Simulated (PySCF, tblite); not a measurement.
# C₇H₁₁BrO₂: geometry, infrared bands and NMR shifts

What infrared bands and NMR shifts should C₇H₁₁BrO₂ (`CO[C@@]1(C(=O)Br)CC[C@@H]1C`) show?

Programs: tblite 0.8.0 and PySCF 2.14.0, with density-fitted response routines of our own. Each step states its level of theory. These are calculated values for one molecule in the gas phase, unless marked as measured. Atoms count from 0, in the outputs and in this text.

## Step 1: The starting structure

21 atoms, charge 0, multiplicity 1; geometry from: force field or distance geometry start.

Bonds of the start (Å): C0–O1 1.43, O1–C2 1.44, C2–C3 1.61, C3–O4 1.21, C3–Br5 1.93, C2–C6 1.58, C6–C7 1.53, C7–C8 1.54, C8–C9 1.52, C8–C2 1.59, C0–H10 1.08, C0–H11 1.09, C0–H12 1.09, C6–H13 1.09, C6–H14 1.09, C7–H15 1.10, C7–H16 1.10, C8–H17 1.10, C9–H18 1.10, C9–H19 1.09, C9–H20 1.09.

## Step 2: Optimising the geometry with GFN2-xTB

The job: settings as JSON, then the geometry in Å.

```
{"job": {"kind": "relax", "xc": "GFN2-xTB", "basis": "xTB"}, "charge": 0, "multiplicity": 1}
C      2.689500    -0.705300    -0.106800
O      1.395500    -0.849200     0.485900
C      0.350500     0.035700     0.030000
C      0.540400     1.560600     0.500500
O      0.322200     2.588600    -0.100100
Br     1.195900     1.815500     2.302800
C     -0.001100    -0.116500    -1.503900
C     -1.486200    -0.070600    -1.126100
C     -1.095800    -0.569200     0.281300
C     -1.956900    -0.044900     1.425300
H      3.394200    -1.312400     0.450800
H      2.650200    -1.058300    -1.138600
H      3.001700     0.342000    -0.066600
H      0.339700     0.685700    -2.160600
H      0.310700    -1.067200    -1.931900
H     -1.923100     0.934700    -1.147300
H     -2.138500    -0.742900    -1.698400
H     -1.068000    -1.670600     0.335300
H     -2.069000     1.046900     1.389000
H     -2.948800    -0.483700     1.388900
H     -1.512000    -0.302000     2.389900
```

Run with:

```sh
OMP_NUM_THREADS=1 python probes_run.py task.json out
```

The driver reads the jobs from task.json and runs them one after another.

**Question.** This job is followed by: GFN2-xTB harmonic vibrations, gas phase; GIAO PBE0/pcSseg-1 NMR shielding, non-relativistic, gas phase. What will the session give for the following? strongest single infrared mode (GFN2-xTB); zero-point energy (GFN2-xTB); ¹³C shifts against TMS (PBE0/pcSseg-1); ¹H shifts against TMS (PBE0/pcSseg-1, means over atoms taken as alike); ¹⁷O shifts against H2O (PBE0/pcSseg-1); ⁷⁹Br shifts against HBr (PBE0/pcSseg-1); surface potential, least and greatest.

The runs gave:

```
                                                              quantity                                          value
                             strongest single infrared mode (GFN2-xTB)                          1829 cm⁻¹, 395 km/mol
                                          zero-point energy (GFN2-xTB)                                 105.1 kcal/mol
                                ¹³C shifts against TMS (PBE0/pcSseg-1)  202.1, 89.3, 54.6, 45.2, 26.6, 20.5, 18.2 ppm
¹H shifts against TMS (PBE0/pcSseg-1, means over atoms taken as alike)   3.37, 2.68, 2.37, 2.23, 1.95, 1.31, 1.22 ppm
                                ¹⁷O shifts against H2O (PBE0/pcSseg-1)                                630.4, 76.7 ppm
                               ⁷⁹Br shifts against HBr (PBE0/pcSseg-1)                                       1002 ppm
                                 surface potential, least and greatest                             -1.24 V and 0.93 V
```

The optimisation took 69 steps and gained 0.534 eV; among the close pairs (by a distance rule), C2–C3 changed most, from 1.607 to 1.502 Å. All 57 modes are real, so the xTB geometry is a minimum. The strongest single mode, at 1829 cm⁻¹, moves mainly C3 and O4. GFN2-xTB is a fitted tight-binding method: band positions and strengths are rough. Its intensities can rank the bands wrongly. C3 stands next to heavy halogen, whose spin-orbit shielding this run leaves out, so the computed shift lies too far downfield, most of all for carbon beside Br or I. The most deshielded hydrogen is H10, H11, H12 (mean) (hydrogen on a methyl carbon bonded to O), at 3.37 ppm: its carbon carries O, which withdraws density. At PBE0/pcSseg-1: The largest span, 2170 ppm, is at Br5, where the paramagnetic term is -1504 ppm. By nearest atom (PBE0/pcSseg-1), the HOMO sits on O1 31 %; Br5 31 % and the LUMO on C3 44 %; O4 29 %. Spin-orbit coupling is left out, which matters for shieldings and couplings at and beside the heavy atoms.

Run time: one of the runs behind this, the PBE0/pcSseg-1 NMR shielding run (21 atoms in its input), took 3.8 min of wall time on one thread (processor not recorded).
